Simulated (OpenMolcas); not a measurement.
**BSiH3ClO (SMILES [SiH3]O[B]Cl) at 6 levels**

Wanted: a comparison of 6 runs (UHF/3-21G, UHF/cc-pVDZ, UB3LYP/6-31G*, UM06-2X/cc-pVDZ, ROCCSD(T)/cc-pVDZ) of BSiH3ClO. 

Program for the calculation: OpenMolcas 26.06.

### Step 1. The molecule

BSiH3ClO has 7 atoms, charge 0, and is taken as a doublet. As SMILES, `[SiH3]O[B]Cl`. The B3–Cl4 distance was set to 2.271 Å, away from the relaxed value.

Bond lengths: Si1–O2 1.667 Å, O2–B3 1.324 Å, Si1–H5 1.480 Å, Si1–H6 1.482 Å, Si1–H7 1.480 Å. Angles: Si1–O2–B3 133.9°, O2–Si1–H5 107.1°, O2–Si1–H6 109.9°, O2–Si1–H7 107.2°, H5–Si1–H6 110.9°, H5–Si1–H7 110.6°, H6–Si1–H7 110.9°. A long bond or contact: B3–Cl4 2.271 Å.

### Step 2. The energy at UHF/3-21G (run 1)

File calc.input:

```
&GATEWAY
 BasLib
 $CurrDir
 Coord
 7
 bohr
 Si    -1.28055968     2.36938397     1.06118704
 O     -0.11289791    -0.32120809    -0.08852233
 B      2.17612735    -1.06519326    -0.77449291
 Cl     3.03301043    -4.98282985    -2.30376512
 H     -2.46787460     1.76731723     3.52028765
 H      0.77659618     4.24248050     1.37563747
 H     -3.19541916     3.28590114    -0.75899716
 Basis
 3-21G
 Group
 NoSym

&SEWARD

&SCF
 UHF
 Spin
 2
 Thresholds
 1e-10 1e-07 1e-07 1e-05
 PrOrbitals
 1 2
```

The basis set 3-21G is read from a file made from the Basis Set Exchange's data (not shown).

The run is started by

```bash
export MOLCAS_MEM=1860
pymolcas calc.input > calc.log
```

The program printed:

```text
--- Start Module: gateway ---
[...]
--- Stop Module: gateway /rc=_RC_ALL_IS_WELL_ ---
--- Start Module: seward ---
[...]
      Basis functions           50
--- Stop Module: seward /rc=_RC_ALL_IS_WELL_ ---
[...]
--- Start Module: scf ---
[...]
       Convergence after  18 Iterations
[...]
::    Total SCF energy                               -845.4658598323
[...]
      Total spin, S                                     0.5144116472
[...]
      Total electronic charge=   47.000000
      Total            charge=   -0.000000
[...]
      Dipole Moment (debye):
      Origin of the operator (angstrom)=    0.4978   -0.6571   -0.3224
                   X= -2.0772E+00               Y=  5.7747E+00               Z=  2.3988E+00           Total=  6.5891E+00
      Quadrupole Moment (debye*angstrom):
[...]
--- Stop Module: scf /rc=_RC_ALL_IS_WELL_ ---
[...]
```

Wall time 3.6 s (1 thread of Intel Xeon Platinum 8259CL at 2.50GHz (Skylake/Cascade Lake), shared host); peak memory 0.38 GiB.

### Step 3. The energy at UHF/cc-pVDZ (run 2)

File job.input:

```
&GATEWAY
BasLib=$CurrDir
BasisSet
Si.cc-pVDZ....
Si1 -0.677643 1.253824 0.561556 angstrom
End of Basis
BasisSet
O.cc-pVDZ....
O2 -0.059743 -0.169976 -0.046844 angstrom
End of Basis
BasisSet
B.cc-pVDZ....
B3 1.151557 -0.563676 -0.409844 angstrom
End of Basis
BasisSet
Cl.cc-pVDZ....
Cl4 1.605000 -2.636800 -1.219100 angstrom
End of Basis
BasisSet
H.cc-pVDZ....
H5 -1.305943 0.935224 1.862856 angstrom
H6 0.410957 2.245024 0.727956 angstrom
H7 -1.690943 1.738824 -0.401644 angstrom
End of Basis
&SEWARD
&SCF
UHF
Spin=2
Thresholds=1e-10 1e-07 1e-07 1e-05
PrOrbitals=1
```

The basis set cc-pVDZ is read from a file made from the Basis Set Exchange's data (not shown).

The run is started by

```bash
export MOLCAS_MEM=1860
pymolcas job.input > job.log
```

The program printed:

```text
--- Start Module: gateway ---
[...]
--- Stop Module: gateway /rc=_RC_ALL_IS_WELL_ ---
--- Start Module: seward ---
[...]
      Basis functions           79
--- Stop Module: seward /rc=_RC_ALL_IS_WELL_ ---
[...]
--- Start Module: scf ---
[...]
       Convergence after  18 Iterations
[...]
::    Total SCF energy                               -849.7567371200
[...]
      Total spin, S                                     0.5170240739
[...]
      Total electronic charge=   47.000000
      Total            charge=   -0.000000
[...]
      Dipole Moment (debye):
      Origin of the operator (angstrom)=    0.4978   -0.6571   -0.3224
                   X= -1.9504E+00               Y=  4.8204E+00               Z=  2.0433E+00           Total=  5.5871E+00
      Quadrupole Moment (debye*angstrom):
[...]
--- Stop Module: scf /rc=_RC_ALL_IS_WELL_ ---
[...]
```

Wall time 8.4 s (1 thread of Intel Xeon Platinum 8259CL at 2.50GHz (Skylake/Cascade Lake), shared host); peak memory 0.44 GiB.

Runs 3 to 4 aren't shown in full; the table further down has their settings and results.

### Step 4. A single-point energy at UM06-2X/cc-pVDZ (run 5)

File coord.xyz:

```xyz
7

Si    -0.677643     1.253824     0.561556
O     -0.059743    -0.169976    -0.046844
B      1.151557    -0.563676    -0.409844
Cl     1.605000    -2.636800    -1.219100
H     -1.305943     0.935224     1.862856
H      0.410957     2.245024     0.727956
H     -1.690943     1.738824    -0.401644
```

File mol.input:

```
&gateway
 baslib = $CurrDir
 coord = coord.xyz
 basis = cc-pVDZ
 group = NoSym

&seward
 gridinput
 Grid=UltraFine
 End of Grid

&scf
 uhf
 spin = 2
 ksdft = M062X
 thresholds = 1e-10 1e-07 1e-07 1e-05
 prorbitals = 1
```

The basis set cc-pVDZ is read from a file made from the Basis Set Exchange's data (not shown).

The run is started by

```bash
export MOLCAS_MEM=1860
pymolcas mol.input > mol.log
```

The program printed:

```text
--- Start Module: gateway ---
[...]
--- Stop Module: gateway /rc=_RC_ALL_IS_WELL_ ---
--- Start Module: seward ---
[...]
      Basis functions           79
--- Stop Module: seward /rc=_RC_ALL_IS_WELL_ ---
[...]
--- Start Module: scf ---
[...]
       Convergence after  17 Iterations
[...]
::    Total KS-DFT energy                            -851.4945615836
[...]
      Total spin, S                                     0.5042920339
[...]
      Total electronic charge=   47.000000
      Total            charge=   -0.000000
[...]
      Dipole Moment (debye):
      Origin of the operator (angstrom)=    0.4978   -0.6571   -0.3224
                   X= -2.1266E+00               Y=  4.5665E+00               Z=  1.9870E+00           Total=  5.4151E+00
      Quadrupole Moment (debye*angstrom):
[...]
--- Stop Module: scf /rc=_RC_ALL_IS_WELL_ ---
[...]
```

Run time: 67 s. Hardware: 1 thread of Intel Xeon Platinum 8259CL at 2.50GHz (Skylake/Cascade Lake), shared host; peak memory 0.44 GiB.

### Step 5. The energy at ROCCSD(T)/cc-pVDZ (run 6)

File calc.inp:

```
&GATEWAY
BASLIB
$CurrDir
COORD
7
angstrom
Si      -0.677643       1.253824       0.561556
O       -0.059743      -0.169976      -0.046844
B        1.151557      -0.563676      -0.409844
Cl       1.605000      -2.636800      -1.219100
H       -1.305943       0.935224       1.862856
H        0.410957       2.245024       0.727956
H       -1.690943       1.738824      -0.401644
BASIS
cc-pVDZ
GROUP
NoSym
&SEWARD
&SCF
UHF
SPIN
2
THRESHOLDS
1e-10 1e-07 1e-07 1e-05
PRORBITALS
1 1
&RASSCF
FILEORB
$Project.UnaOrb
SPIN
2
NACTEL
1 0 0
INACTIVE
23
RAS2
1
OUTORBITALS
Canonical
ORBLISTING
Few
&MOTRA
JOBIPH
FROZEN
12
&CCSDT
CCT
TRIPLES
3
ITERATIONS
80
ACCURACY
1e-08
EXTRAPOLATION
5 4
```

The basis set cc-pVDZ is read from a file made from the Basis Set Exchange's data (not shown).

The run is started by

```bash
export MOLCAS_MEM=1860
pymolcas calc.inp > calc.log
```

The program printed:

```text
--- Start Module: gateway ---
[...]
--- Stop Module: gateway /rc=_RC_ALL_IS_WELL_ ---
[...]
      Basis functions           79
[...]
       Convergence after  18 Iterations
[...]
::    Total SCF energy                               -849.7567371200
[...]
      Total spin, S                                     0.5170240739
[...]
      Number of active orbitals                  1
[...]
      Spin quantum number                      0.5
[...]
      Active orbitals                            1
[...]
      Number of CSFs                             1
[...]
      Number of root(s) required                 1
[...]
      Convergence after 12 iterations
[...]
      printout of CI-coefficients larger than  0.05 for root  1
      energy=    -849.752451
      conf/sym  1     Coeff  Weight
             1  u   1.00000 1.00000
      Natural orbitals and occupation numbers for root  1
      sym 1:   1.000000
      ************************************************************************************************************************
      *                                                    Final results                                                     *
[...]
::    RASSCF root number  1 Total energy:   -849.75245130
[...]
      Total electronic charge=   47.000000
      Total            charge=   -0.000000
[...]
      Dipole Moment (debye):
      Origin of the operator (angstrom)=    0.4978   -0.6571   -0.3224
                   X= -1.9470E+00               Y=  5.1041E+00               Z=  2.1418E+00           Total=  5.8678E+00
      Quadrupole Moment (debye*angstrom):
[...]
--- Start Module: motra ---
[...]
      *** WARNING: Default frozen orbitals is overwritten by user input.
      *** Default values:   9
[...]
--- Stop Module: motra /rc=_RC_ALL_IS_WELL_ ---
--- Start Module: ccsdt ---
[...]
      Convergence after                    18  Iterations
      Total energy (diff) :    -850.27261811      -0.00000001
[...]
 METHOD                       : CCSD+T(CCSD)+<T3(1)WT1>+<T3(1)UT2> = CCSD(T)
[...]
       CCSD     =      -850.2726181066355
[...]
--- Stop Module: ccsdt /rc=_RC_ALL_IS_WELL_ ---
[...]
```

Run time: 49 s. Hardware: 1 thread of Intel Xeon Platinum 8259CL at 2.50GHz (Skylake/Cascade Lake), shared host; peak memory 0.44 GiB.

### Step 6. All runs side by side

```
run                                level  integration grid  Cartesian functions  energy (Eh)  dipole moment (D)  HOMO energy (eV)  LUMO energy (eV)  wall time
  1                            UHF/3-21G                 –                   no  -845.465860               6.59            -10.47              0.70      3.6 s
  2                          UHF/cc-pVDZ                 –                   no  -849.756737               5.59            -10.59              0.87      8.4 s
  3  UB3LYP/6-31G* (spherical functions)         UltraFine                   no  -851.570315               5.40             -6.72             -3.35       33 s
  4  UB3LYP/6-31G* (Cartesian functions)         UltraFine                  yes  -851.576874               5.40             -6.72             -3.35       37 s
  5                      UM06-2X/cc-pVDZ         UltraFine                   no  -851.494562               5.42             -8.07             -2.23       67 s
  6                    ROCCSD(T)/cc-pVDZ                 –                   no  -850.287068                  –                 –                 –       49 s
```

### Step 7. What came out

| quantity | value |
| --- | --- |
| run 6: total energy | -850.28707 Eh |
| run 6: (T) correction | -14.45 mEh |

In words: Over runs 1, 2, 3, 4, 5 the dipole moment (its size) runs from 5.40 D (UB3LYP/6-31G*) to 6.59 D (UHF/3-21G). The two ends differ in method and basis. Totals of different functionals can't be ranked against each other. All runs together took 3.3 min, the longest 67 s.
